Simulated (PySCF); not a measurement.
# C₃H₁₀GeO: a tour of settings, part 2 of 2

PySCF 2.14.0. Atoms count from 0. The steps go on from the part before.

### 5 Excited states and response: PBE0/Sadlej pVTZ

The job: settings as JSON, then the geometry in Å.

```
{"job": {"kind": "uv", "xc": "PBE0", "basis": "Sadlej pVTZ", "nstates": 6, "ntriplets": 2, "tda": false, "scf": {"damp": 0.3, "conv": 1e-06}}, "charge": 0, "multiplicity": 1}
C     -2.422130    -0.142282     0.533175
C     -1.192609     0.552139    -0.036176
C      0.082480    -0.230158     0.258821
O      1.181059     0.467691    -0.292460
Ge     2.855939    -0.006271    -0.227433
H     -2.338035    -0.244506     1.612945
H     -2.534232    -1.134855     0.102409
H     -3.317510     0.432312     0.310797
H     -1.092210     1.550927     0.391964
H     -1.288777     0.661748    -1.117715
H      0.206401    -0.342417     1.343640
H      0.010626    -1.235341    -0.176344
H      3.319075    -0.101331     1.201833
H      3.049871    -1.340065    -0.898011
H      3.475637     1.120396    -0.971806
```

Level: TDDFT PBE0/Sadlej pVTZ, vertical, gas phase, core orbitals frozen in the response.

The program printed:

```text
damping 0.30 in the first 6 cycles
final grid: 111592 points
cycle   1  E = -2271.9436621372  dE = -1.551e+00  |g| = 1.147e+00  |ddm| = 1.500e+03
cycle   2  E = -2271.9748988854  dE = -3.124e-02  |g| = 8.378e-01  |ddm| = 3.074e+00
cycle   3  E = -2271.9952773914  dE = -2.038e-02  |g| = 7.026e-01  |ddm| = 2.174e+00
cycle   4  E = -2271.9996893767  dE = -4.412e-03  |g| = 6.488e-01  |ddm| = 1.711e+00
cycle   5  E = -2272.0104156365  dE = -1.073e-02  |g| = 5.944e-01  |ddm| = 1.514e+00
cycle   6  E = -2271.8215728647  dE =  1.888e-01  |g| = 1.148e+00  |ddm| = 2.052e+00
cycle   7  E = -2271.4711887101  dE =  3.504e-01  |g| = 1.797e+00  |ddm| = 3.688e+00
cycle   8  E = -2272.0723451832  dE = -6.012e-01  |g| = 7.546e-02  |ddm| = 2.708e+00
cycle   9  E = -2272.0733599074  dE = -1.015e-03  |g| = 3.258e-02  |ddm| = 3.843e-01
cycle  10  E = -2272.0736224964  dE = -2.626e-04  |g| = 5.849e-03  |ddm| = 1.459e-01
cycle  11  E = -2272.0736285698  dE = -6.073e-06  |g| = 1.886e-03  |ddm| = 2.103e-02
cycle  12  E = -2272.0736289127  dE = -3.429e-07  |g| = 4.266e-04  |ddm| = 4.875e-03
converged SCF energy = -2272.0736289127

Static polarisability (au): isotropic 74.334, principal 65.521 68.367 89.115

Singlet excitations
state   eV       nm        f      main configurations
  1   6.2638    197.9   0.00064   H->L 0.72, H->L+1 0.23
  2   6.7164    184.6   0.03238   H->L+1 0.71, H->L 0.23
  3   7.0407    176.1   0.03033   H-1->L 0.79, H-1->L+1 0.15
  4   7.0959    174.7   0.00508   H->L+2 0.91
  5   7.2160    171.8   0.00290   H->L+3 0.91
  6   7.2892    170.1   0.02395   H->L+4 0.95

Triplet excitations (Tamm-Dancoff, eV): 5.9870 6.5536
```

Run time: 42 s. Hardware: 1 thread of Intel Xeon Platinum 8488C, shared host; peak memory 0.9 GiB.

This run: HOMO -7.65 eV, LUMO -0.08 eV; lowest singlet 6.26 eV.

### 6 NMR shieldings: PBE0/pcSseg-1

Same as in step 5 but for these lines:

```diff
@@ -1,2 +1,2 @@
-{"job": {"kind": "uv", "xc": "PBE0", "basis": "Sadlej pVTZ", "nstates": 6, "ntriplets": 2, "tda": false, "scf": {"damp": 0.3, "conv": 1e-06}}, "charge": 0, "multiplicity": 1}
+{"job": {"kind": "nmr", "xc": "PBE0", "basis": "pcSseg-1", "pop": true, "grid": 1, "scf": {"aux": "def2-qzvpp-jkfit"}}, "charge": 0, "multiplicity": 1}
 C     -2.422130    -0.142282     0.533175
```

With the program's defaults for keys left out, this is: GIAO PBE0/pcSseg-1 NMR shielding, non-relativistic, gas phase.

The program printed:

```text
final grid: 52856 points
cycle   1  E = -2271.6896058419  dE = -2.938e-01  |g| = 1.099e+00  |ddm| = 3.330e+00
cycle   2  E = -2271.4448961451  dE =  2.447e-01  |g| = 1.551e+00  |ddm| = 1.828e+00
cycle   3  E = -2271.8110370678  dE = -3.661e-01  |g| = 2.812e-01  |ddm| = 1.435e+00
cycle   4  E = -2271.8244000653  dE = -1.336e-02  |g| = 6.947e-02  |ddm| = 2.270e-01
cycle   5  E = -2271.8250059393  dE = -6.059e-04  |g| = 1.007e-02  |ddm| = 5.446e-02
cycle   6  E = -2271.8250245256  dE = -1.859e-05  |g| = 3.467e-03  |ddm| = 1.065e-02
cycle   7  E = -2271.8250272319  dE = -2.706e-06  |g| = 5.950e-04  |ddm| = 2.901e-03
cycle   8  E = -2271.8250273212  dE = -8.936e-08  |g| = 8.793e-05  |ddm| = 7.125e-04
cycle   9  E = -2271.8250273228  dE = -1.583e-09  |g| = 3.729e-05  |ddm| = 9.288e-05
cycle  10  E = -2271.8250273232  dE = -3.306e-10  |g| = 8.211e-06  |ddm| = 3.131e-05
converged SCF energy = -2271.8250273232

GIAO shielding tensors (ppm)
atom      isotropic    diamagn.    paramagn.     s11        s22        s33       span
  0 C      175.602     246.851     -71.249    168.671    169.527    188.608     19.937
  1 C      155.906     247.173     -91.267    138.230    158.168    171.320     33.089
  2 C      112.131     245.908    -133.777     76.528     97.730    162.135     85.608
  3 O      327.016     403.589     -76.572    299.034    322.866    359.149     60.115
  4 Ge    1408.681    2755.986   -1347.304   1281.522   1297.448   1647.074    365.552
  5 H       30.984      29.471       1.512     26.624     29.201     37.126     10.502
  6 H       30.986      29.643       1.343     26.625     29.202     37.130     10.505
  7 H       30.532      27.740       2.792     26.047     27.785     37.766     11.719
  8 H       29.969      31.449      -1.479     25.580     29.968     34.360      8.780
  9 H       29.967      31.609      -1.643     25.580     29.959     34.362      8.782
 10 H       28.075      32.331      -4.256     22.975     28.733     32.517      9.543
 11 H       28.070      32.492      -4.422     22.978     28.729     32.504      9.526
 12 H       26.852      28.720      -1.868     20.347     22.543     37.666     17.319
 13 H       26.853      28.794      -1.941     20.349     22.543     37.667     17.318
 14 H       27.084      28.972      -1.888     19.901     22.973     38.377     18.476
```

It took 12 s on 1 thread of Intel Xeon Platinum 8488C, shared host; peak memory 0.71 GiB.

In short: δ C2 74.8, C1 31.0, C0 11.3, O3 9.1, H12 4.79, H10 3.64 ppm (means over like atoms).

### 7 Side by side: electronic excitations

Excitations and ground-state properties, with basis size and wall time:

```
             run  lowest singlet (eV)  brightest (eV)      f  gap (eV)  α (Å³)  μ (D)  functions  time
  X3LYP/pcSseg-1                 6.57            8.95  0.159      7.91    9.80   0.97        159  39 s
PBE0/Sadlej pVTZ                 6.26            6.72  0.032      7.57   11.02   0.86        250  42 s
```

### 8 Side by side: NMR shifts

Shifts (ppm) of some atoms, chosen among heavy atoms and hydrogens apart, means over like atoms, with basis size and wall time:

| run | C2 | C1 | C0 | H12 | H10 | H5 | O3 | functions | time |
| --- | --- | --- | --- | --- | --- | --- | --- | --- | --- |
| PW91/def2-SVP | 72.9 | 30.3 | 10.9 | 5.01 | 3.73 | 0.79 | 32.9 | 138 | 30 s |
| PBE0/pcSseg-1 | 74.8 | 31.0 | 11.3 | 4.79 | 3.64 | 0.88 | 9.1 | 159 | 12 s |

### 9 Results

This closing draws on all 2 parts.

```
                                                                  quantity                                            value
                                    13C shifts against TMS (PW91/def2-SVP)                             72.9, 30.3, 10.9 ppm
    1H shifts against TMS (PW91/def2-SVP, means over atoms taken as alike)                       5.01, 3.73, 1.69, 0.79 ppm
                                    17O shifts against H2O (PW91/def2-SVP)                                         32.9 ppm
                                          shieldings of Ge (PW91/def2-SVP)                                   Ge4 1488.8 ppm
potential on the surface of density 0.002 e/bohr³, 1st and 99th percentile                               -1.31 V and 1.10 V
                                           lowest singlet (X3LYP/pcSseg-1)                      6.57 eV (189 nm), f = 0.000
                                  brightest single state of those computed                     state 11, 8.95 eV, f = 0.159
                                                            lowest triplet                                          6.23 eV
                                               range of the lowest singlet                                  6.26 to 6.57 eV
                                                  range of the shift of O3                                  9.1 to 32.9 ppm
                                             property runs in this session  5, of which 1 failed and 0 gave unsound results
```

Single values in the summary come from the first sound run of each kind (X3LYP/pcSseg-1; PW91/def2-SVP), which need not be the best level. At PW91/def2-SVP: The widest tensor belongs to Ge4: span 339 ppm, with a paramagnetic part of -1266 ppm. The first singlet state (HOMO→LUMO 0.98) lies at 6.57 eV and is dark; of the 25 states computed, the strongest absorption comes from state 11 at 8.95 eV. The lowest triplet lies 0.35 eV below the lowest singlet (triplets in Tamm-Dancoff, singlets in full TDDFT). At X3LYP/pcSseg-1, states above −ε(HOMO) (7.48 eV) lie where TDDFT describes them poorly and they hang on the basis; the brightest is among them. The basis of X3LYP/pcSseg-1 has no diffuse functions, so Rydberg states are missing and the high states are unreliable. The lowest singlet runs from 6.26 eV (PBE0/Sadlej pVTZ) to 6.57 eV (X3LYP/pcSseg-1), while the orbital gap spans 7.57 to 7.91 eV. The lowest state need not be the same one in every run. The runs solved for a few states only, so the brightest column depends on that window. Among the atoms with a shift in every run: Across the 2 runs the shift of O3 moves most, between 9.1 (PBE0/pcSseg-1) and 32.9 ppm (PW91/def2-SVP). Spin-orbit coupling is left out, which matters for shieldings and couplings at and beside the heavy atoms.
